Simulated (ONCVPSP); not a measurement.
# Pseudopotential generation for gallium: ONCV, PBEsol

Task: generate the file, and judge it by its errors in other configurations, its logarithmic derivatives, its ghosts and its cutoff.

Method: ONCVPSP 4.0.1, PBEsol, scalar-relativistic.

## 1. Settings

The settings as typed:

* element: gallium (Ga, Z = 31)
* type: optimised norm-conserving Vanderbilt (ONCV)
* frozen core: [Ar]
* valence charge: 13
* reference configuration: 3d10 4s2 4p1
* partial waves: 4s: rc 1.75 bohr, ncon 4, nbas 7, qcut 3.9 1/bohr, 2 projectors, debl 1.1 Ha; 4p: rc 2.80 bohr, ncon 4, nbas 8, qcut 2.5 1/bohr, 2 projectors, debl 3.2 Ha; 3d: rc 1.15 bohr, ncon 5, nbas 9, qcut 15.2 1/bohr, 2 projectors, debl 0.8 Ha
* local potential: polynomial inside 1.05 bohr (lpopt 5, dvloc0 4 Ha)
* core correction: polynomial model core, fcfact 0.4

The nodes and maxima of the atom's own shells, from an earlier all-electron run, set the scale for the radii.

All-electron outer shells of the reference configuration (PBEsol, scalar-relativistic, ld1.x):

```json
{"shell": "3s", "level (eV)": "-147.78", "outermost node (bohr)": "0.27", "outermost maximum (bohr)": "0.56"}
{"shell": "3p", "level (eV)": "-98.68", "outermost node (bohr)": "0.24", "outermost maximum (bohr)": "0.56"}
{"shell": "3d", "level (eV)": "-19.16", "outermost node (bohr)": "–", "outermost maximum (bohr)": "0.53"}
{"shell": "4s", "level (eV)": "-8.96", "outermost node (bohr)": "0.81", "outermost maximum (bohr)": "1.90"}
{"shell": "4p", "level (eV)": "-2.57", "outermost node (bohr)": "0.87", "outermost maximum (bohr)": "2.53"}
```

## 2. Generating the potential

Ga.dat

```
# ATOM AND REFERENCE CONFIGURATION
# atsym  z   nc   nv     iexc    psfile
  Ga 31.00    5    3  -116133      upf
#
#   n    l    f
    1    0    2.00
    2    0    2.00
    2    1    6.00
    3    0    2.00
    3    1    6.00
    3    2   10.00
    4    0    2.00
    4    1    1.00
#
# PSEUDOPOTENTIAL AND OPTIMIZATION
# lmax
    2
#
#   l,   rc,      ep,       ncon, nbas, qcut
    0    1.75    0.00    4    7    3.90
    1    2.80    0.00    4    8    2.50
    2    1.15    0.00    5    9   15.20
#
# LOCAL POTENTIAL
# lloc, lpopt,  rc(5),   dvloc0
    4    5    1.05    4.00
#
# VANDERBILT-KLEINMAN-BYLANDER PROJECTORs
# l, nproj, debl
    0    2    1.10
    1    2    3.20
    2    2    0.80
#
# MODEL CORE CHARGE
# icmod, fcfact, rcfact
    1    0.40    0.00
#
# LOG DERIVATIVE ANALYSIS
# epsh1, epsh2, depsh
   -2.00    5.00    0.02
#
# OUTPUT GRID
# rlmax, drl
    6.00    0.01
#
# TEST CONFIGURATIONS
# ncnf
    4
# nvcnf
#   n    l    f
    3
    3    2   10.00
    4    0    2.00
    4    1    0.00
#
    3
    3    2   10.00
    4    0    1.00
    4    1    0.00
#
    3
    3    2   10.00
    4    0    0.00
    4    1    0.00
#
    3
    3    2   10.00
    4    0    2.00
    4    1    0.50
#
```

Started as:

```console
$ oncvpsp.x < Ga.dat > Ga.out
```

What the program wrote to Ga.out (without the consistency checks and plot data):

```text
ONCVPSP  (Optimized Norm-Conservinng Vanderbilt PSeudopotential)
scalar-relativistic version 4.0.1

#   n    l    f        energy (Ha)
    1    0    2.00    -3.7561965E+02
    2    0    2.00    -4.6348649E+01
    2    1    6.00    -4.0359209E+01
    3    0    2.00    -5.4307204E+00
    3    1    6.00    -3.6264969E+00
    3    2   10.00    -7.0419174E-01
    4    0    2.00    -3.2937413E-01
    4    1    1.00    -9.4479440E-02

Reference configufation results
  iterations    32
  all-electron total energy (Ha)   -1.94245904D+03

Begin loop to  construct optimized pseudo wave functions
and semi-local pseudopoentials for all angular momenta

   Wellstate for l =  0  n =  5
     eigenvalue =   0.7706
     asymptotic potential =   1.2706
     half-point radius =  3.7139

Calculating optimized projector #   1

 for l=   0

    Fraction of norm inside rc  0.280369
    Optimizing pswf for qcut=   3.91 a_B^-1,  ecut=   7.63 Ha
    Residual kinetic energy error=  8.14D-04 Ha

    Energy error per electron        Cutoff
         Ha          eV             Ha
         0.01000     0.27211        4.88
         0.00100     0.02721        7.43
         0.00010     0.00272       22.10
         0.00001     0.00027       35.07

Calculating optimized projector #   2

 for l=   0

    Fraction of norm inside rc  0.182876
    Optimizing pswf for qcut=   3.91 a_B^-1,  ecut=   7.63 Ha
    Residual kinetic energy error=  1.70D-03 Ha

    Energy error per electron        Cutoff
         Ha          eV             Ha
         0.01000     0.27211        5.62
         0.00100     0.02721        9.99
         0.00010     0.00272       48.15
         0.00001     0.00027       58.10

   Wellstate for l =  1  n =  7
     eigenvalue =   3.1055
     asymptotic potential =   3.6055
     half-point radius =  4.6449

Calculating optimized projector #   1

 for l=   1

    Fraction of norm inside rc  0.410428
    Optimizing pswf for qcut=   2.49 a_B^-1,  ecut=   3.11 Ha
    Residual kinetic energy error=  4.86D-05 Ha

    Energy error per electron        Cutoff
         Ha          eV             Ha
         0.01000     0.27211        1.35
         0.00100     0.02721        2.14
         0.00010     0.00272        2.86
         0.00001     0.00027        9.46

Calculating optimized projector #   2

 for l=   1

    Fraction of norm inside rc  0.210371
    Optimizing pswf for qcut=   2.49 a_B^-1,  ecut=   3.11 Ha
    Residual kinetic energy error=  5.55D-01 Ha

    Energy error per electron        Cutoff
         Ha          eV             Ha
         0.01000     0.27211        6.45
         0.00100     0.02721       10.58
         0.00010     0.00272       31.02
         0.00001     0.00027       36.22

   Wellstate for l =  2  n =  4
     eigenvalue =   0.0958
     asymptotic potential =   0.5958
     half-point radius = 14.7407

Calculating optimized projector #   1

 for l=   2

    Fraction of norm inside rc  0.820445
    Optimizing pswf for qcut=  15.21 a_B^-1,  ecut= 115.66 Ha
    Residual kinetic energy error=  2.21D-06 Ha

    Energy error per electron        Cutoff
         Ha          eV             Ha
         0.01000     0.27211       77.63
         0.00100     0.02721       91.12
         0.00010     0.00272      101.20
         0.00001     0.00027      109.72

Calculating optimized projector #   2

 for l=   2

    Fraction of norm inside rc  0.004840
    Optimizing pswf for qcut=  15.21 a_B^-1,  ecut= 115.66 Ha
    Residual kinetic energy error=  3.60D-08 Ha

    Energy error per electron        Cutoff
         Ha          eV             Ha
         0.01000     0.27211       37.53
         0.00100     0.02721       60.95
         0.00010     0.00272       78.79
         0.00001     0.00027       92.72

Construct Vanderbilt / Kleinmman-Bylander projectors

B matrix Hermiticity error, ll=   0
   1   2    5.9366E-05

  Orthonormal projector coefficients  7.0495E+00  1.2435E+00

B matrix Hermiticity error, ll=   1
   1   2    5.1376E-05

  Orthonormal projector coefficients  3.9728E+00  4.6336E-01

B matrix Hermiticity error, ll=   2
   1   2    2.6986E-05

  Orthonormal projector coefficients -2.1692E+01 -6.1176E+00

Model core correction analysis
  based on d2Exc/dn_idn_j

d2excae - all-electron derivatives

   -3.043015D-02   -6.060915D-03   -2.358684D-03
   -6.125787D-03   -2.735151D-02   -1.488782D-02
   -2.458730D-03   -1.615568D-02   -9.742226D-03

d2excps - pseudofunction derivatives with no core correction

   -4.898631D-02   -6.486553D-03   -2.589953D-03
   -6.551387D-03   -2.803210D-02   -1.488132D-02
   -2.690110D-03   -1.615086D-02   -9.562776D-03

rms 2nd derivative error    6.194046E-03

Polynomial model core charge

d2excps - pseudofunction derivatives with core correction

   -3.689571D-02   -5.828241D-03   -2.342720D-03
   -5.893086D-03   -2.748909D-02   -1.472720D-02
   -2.442748D-03   -1.599505D-02   -9.530312D-03

rms 2nd derivative error    2.160961E-03

Pseudoatom total energy  -76.412232

Diagnostic tests using Vanderbilt-Kleinman-Bylander pseudopotentials
  1 or more projectors used as specified by nproj input data

   l    rcore       rmatch      e in        delta e   norm test  slope test

   0   1.7582998   1.8116856  -0.3293741  -0.0000013   1.0000245   0.9999979
   0   1.7582998   1.8116856   0.7706259   0.0000032   1.0001741   1.0001741

   1   2.8037251   2.8888522  -0.0944794  -0.0000002   1.0000044   1.0000101
   1   2.8037251   2.8888522   3.1055206   0.0000086   1.0000821   1.0000821

   2   1.1567361   1.1918571  -0.7041917  -0.0000089   1.0001866   1.0002065
   2   1.1567361   1.1918571   0.0958083  -0.0000036   1.0003003   1.0003003

 Testing for bound ghosts
   n   l    E NL Schr. Eq   E Basis Diag.   E Cutoff

   1   0       -0.329375       -0.319206     60.25

   2   1       -0.094480       -0.091144     38.33

   3   2       -0.704201       -0.702131    331.52

 Testing for highly-localized positive-energy ghosts
       l    <radius>/rc     E Basis Diag.   E Cutoff

       0        0.294468        1.835671     60.25  WARNING - GHOST(+)

Test configuration 0

   n   l     f        eae           eps        diff
   1   0  2.0000 -375.61965393
   2   0  2.0000  -46.34864928
   2   1  6.0000  -40.35920948
   3   0  2.0000   -5.43072042
   3   1  6.0000   -3.62649692
   3   2 10.0000   -0.70419174   -0.70420068   -8.95D-06
   4   0  2.0000   -0.32937413   -0.32937539   -1.26D-06
   4   1  1.0000   -0.09447944   -0.09447962   -1.81D-07

    Total energies and differences
      AE_ref= -1.94245904D+03  AE_tst= -1.94245904D+03  dif=  0.00D+00
      PS_ref= -7.64122323D+01  PS_tst= -7.64122323D+01  dif=  6.67D-11
      PSP excitation error= -6.67D-11

Test configuration 1

   n   l     f        eae           eps        diff
   1   0  2.0000 -375.92733777
   2   0  2.0000  -46.65355864
   2   1  6.0000  -40.66447422
   3   0  2.0000   -5.73608184
   3   1  6.0000   -3.93199529
   3   2 10.0000   -1.00907077   -1.00894862    1.22D-04
   4   0  2.0000   -0.60131681   -0.60179338   -4.77D-04

    Total energies and differences
      AE_ref= -1.94245904D+03  AE_tst= -1.94225032D+03  dif=  2.09D-01
      PS_ref= -7.64122323D+01  PS_tst= -7.62033750D+01  dif=  2.09D-01
      PSP excitation error= -1.30D-04

Test configuration 2

   n   l     f        eae           eps        diff
   1   0  2.0000 -376.37605627
   2   0  2.0000  -47.09223196
   2   1  6.0000  -41.10399110
   3   0  2.0000   -6.17882276
   3   1  6.0000   -4.37474556
   3   2 10.0000   -1.44746884   -1.44452040    2.95D-03
   4   0  1.0000   -0.95668758   -0.95821611   -1.53D-03

    Total energies and differences
      AE_ref= -1.94245904D+03  AE_tst= -1.94147356D+03  dif=  9.85D-01
      PS_ref= -7.64122323D+01  PS_tst= -7.54255994D+01  dif=  9.87D-01
      PSP excitation error= -1.15D-03

Test configuration 3

psatom: WARNING lschvkbb convergence error n,l,iter=   2   1   4
ea(ii),et,emin,emax -1.028650E-01 -1.131515E-01 -1.131515E-01 -1.131515E-01
run_config: WARNING for fully non-local PS atom, stg. 1
 WARNING no output for configuration 4

Test configuration 4

   n   l     f        eae           eps        diff
   1   0  2.0000 -375.76202856
   2   0  2.0000  -46.49009673
   2   1  6.0000  -40.50078163
   3   0  2.0000   -5.57232879
   3   1  6.0000   -3.76816382
   3   2 10.0000   -0.84569045   -0.84560745    8.30D-05
   4   0  2.0000   -0.45774685   -0.45787153   -1.25D-04
   4   1  0.5000   -0.20636738   -0.20643534   -6.80D-05

    Total energies and differences
      AE_ref= -1.94245904D+03  AE_tst= -1.94238455D+03  dif=  7.45D-02
      PS_ref= -7.64122323D+01  PS_tst= -7.63377216D+01  dif=  7.45D-02
      PSP excitation error= -2.07D-05
```

It took 4.1 s on 1 thread of Intel Xeon Platinum 8488C, shared host.

Partial waves on a coarse radial grid (AE all-electron, PS pseudo):

```
r (bohr)   3d AE   3d PS    4s AE   4s PS
   0.140  0.2808  0.0852   0.1906  0.0091
   0.280  0.7760  0.4968  -0.0509  0.0268
   0.420  1.0438  1.0056  -0.2897  0.0587
   0.560  1.0937  1.2149  -0.2898  0.1068
   0.700  1.0274  1.1146  -0.1449  0.1707
   0.840  0.9165  0.9373   0.0470  0.2493
   0.980  0.7964  0.7974   0.2325  0.3395
   1.120  0.6825  0.6824   0.3894  0.4350
   1.260  0.5804  0.5803   0.5116  0.5263
   1.400  0.4916  0.4915   0.6004  0.6036
   1.540  0.4155  0.4154   0.6600  0.6603
   1.680  0.3508  0.3508   0.6953  0.6953
   1.820  0.2961  0.2961   0.7112  0.7112
   1.960  0.2499  0.2499   0.7118  0.7117
   2.100  0.2109  0.2109   0.7005  0.7005
   2.240  0.1781  0.1780   0.6804  0.6803
   2.380  0.1503  0.1503   0.6539  0.6538
   2.520  0.1269  0.1269   0.6229  0.6229
   2.660  0.1072  0.1071   0.5892  0.5892
   2.800  0.0905  0.0905   0.5539  0.5539
   2.940  0.0764  0.0764   0.5180  0.5180
   3.080  0.0645  0.0645   0.4823  0.4822
   3.220  0.0545  0.0545   0.4472  0.4472
   3.360  0.0460  0.0460   0.4133  0.4133
   3.500  0.0389  0.0389   0.3808  0.3808
   3.640  0.0328  0.0328   0.3500  0.3500
```

Densities times 4π (e/bohr³); a dash where the program caps the true core:

```
r (bohr)  pseudo valence  true core  model core
   0.140           3.711          –        31.3
   0.420           57.37       70.1       27.21
   0.700           25.51      24.32       15.46
   0.980           6.908      4.794       4.628
   1.260           2.532     0.8249      0.8249
   1.540           1.164     0.1398      0.1398
   1.820          0.6395    0.02403     0.02403
   2.100          0.3878   0.004235    0.004235
   2.380          0.2462  0.0007627   0.0007627
   2.660          0.1591    0.00014     0.00014
   2.940          0.1038  2.609e-05   2.609e-05
   3.220         0.06819   4.93e-06    4.93e-06
   3.500         0.04513  9.841e-07   9.841e-07
```

## 3. The configuration tests of the same run

1 test gave no usable energy difference (3d10 4s0 4p0).

Energies count from the reference configuration 3d10 4s2 4p1; the error is all-electron less pseudo.

```tsv
valence configuration	charge	ΔE all-electron (eV)	error AE − PS (meV)
3d10 4s2 4p0	+1	5.680	-3.5
3d10 4s1 4p0	+2	26.816	-31
3d10 4s2 4p0.5	+0.5	2.027	-0.6
```

## 4. Scattering by logarithmic derivatives

Taken from the files of the generation run. The phase is arctan(r·R′/R) of the radial function R, unwrapped, with energies in Ha. A pole is an energy at which the radial function vanishes at the test radius. The pseudo phase is shifted by a multiple of π to meet the all-electron one at the reference energy. Levels narrower than the energy grid can be missing from the poles. The last column is the largest difference on the grid between −0.5 and +0.5 Ha.

```tsv
channel	radius (bohr)	reference (Ha)	poles AE	poles PS	window around the reference with phases within 0.05 rad (Ha)	largest difference near zero (rad)
s	1.78	-0.33	2.31	1.80, 2.38	below 1.8	0.000
p	2.84	-0.09	0.53, 3.56	0.53, 3.55	below 1.4	0.002
d	1.17	-0.70	0.25	0.25	the whole range	0.000
```

Phases (rad) along the scan:

```
E (Ha)    p AE    p PS    s AE    s PS
 -1.98   1.339   1.339   1.024   1.021
 -1.62   1.302   1.302   0.887   0.885
 -1.26   1.244   1.243   0.653   0.652
 -0.90   1.129   1.129   0.235   0.235
 -0.54   0.797   0.796  -0.355  -0.356
 -0.18  -0.592  -0.592  -0.835  -0.835
  0.18  -1.361  -1.362  -1.111  -1.111
  0.54  -1.575  -1.577  -1.270  -1.270
  0.90  -1.720  -1.726  -1.371  -1.371
  1.26  -1.944  -1.964  -1.441  -1.441
  1.62  -2.882  -2.995  -1.494  -1.498
  1.98  -4.223  -4.246  -1.537  -4.667
  2.34  -4.494  -4.498  -1.574  -4.709
  2.70  -4.596  -4.597  -1.608  -4.743
  3.06  -4.654  -4.654  -1.642  -4.775
  3.42  -4.697  -4.698  -1.677  -4.808
  3.78  -4.735  -4.739  -1.716  -4.844
  4.14  -4.774  -4.791  -1.763  -4.886
  4.50  -4.824  -4.922  -1.825  -4.941
  4.86  -4.910  -7.415  -1.914  -5.018
```

## 5. Convergence and ghost test

From the same output: the cutoffs (Ha) at which the residual kinetic energy of the hardest occupied pseudo-wave falls to 1 and 0.1 mHa per electron are 91 Ha and 101 Ha.

The program's own ghost test: no bound ghost flagged; GHOST(+) flagged for s at 50.0 eV.

Cutoff (Ha) at which the first wave of each channel reaches a given error (Ha per electron):

```
  error     s    p      d
1.0e-02   4.9  1.4   77.6
3.2e-03   6.2  1.8   84.9
1.0e-03   7.4  2.1   91.1
3.2e-04  11.3  2.5   96.6
1.0e-04  22.1  2.9  101.2
3.2e-05  31.1  4.0  105.9
1.0e-05  35.1  9.5  109.7
```

## 6. Summary of results

| quantity | value |
| --- | --- |
| cutoffs for 1 and 0.1 mHa per electron, occupied waves | 91 Ha and 101 Ha |
| bound ghosts | none found |
| GHOST(+) flags | s at 50 eV |
| largest test error (AE − PS) | -31 meV, for 3d10 4s1 4p0 (1 test unsolved) |
| largest phase difference near zero energy, channels read | 0.002 rad |
| rms error of d²Exc/dn², without and with the model core | 6.19 and 2.16 mHa |

The worst unpolarised test, 3d10 4s1 4p0, is off by 31 meV on 26.8 eV; by total energies transferability rates as fair where solved. Of the tests 1 gave no usable energy difference, which is a warning in itself. It counts as very hard, with 91 Ha needed at the looser tolerance. At the looser tolerance the 3d wave is the slowest; 4s needs 7 Ha. The program's ghost test flags no bound state. Near zero energy the phases of the channels with partial waves agree within 0.002 rad. The program also flags highly localised states, GHOST(+) (s). These are tests on the free atom; a crystal test is still owed.
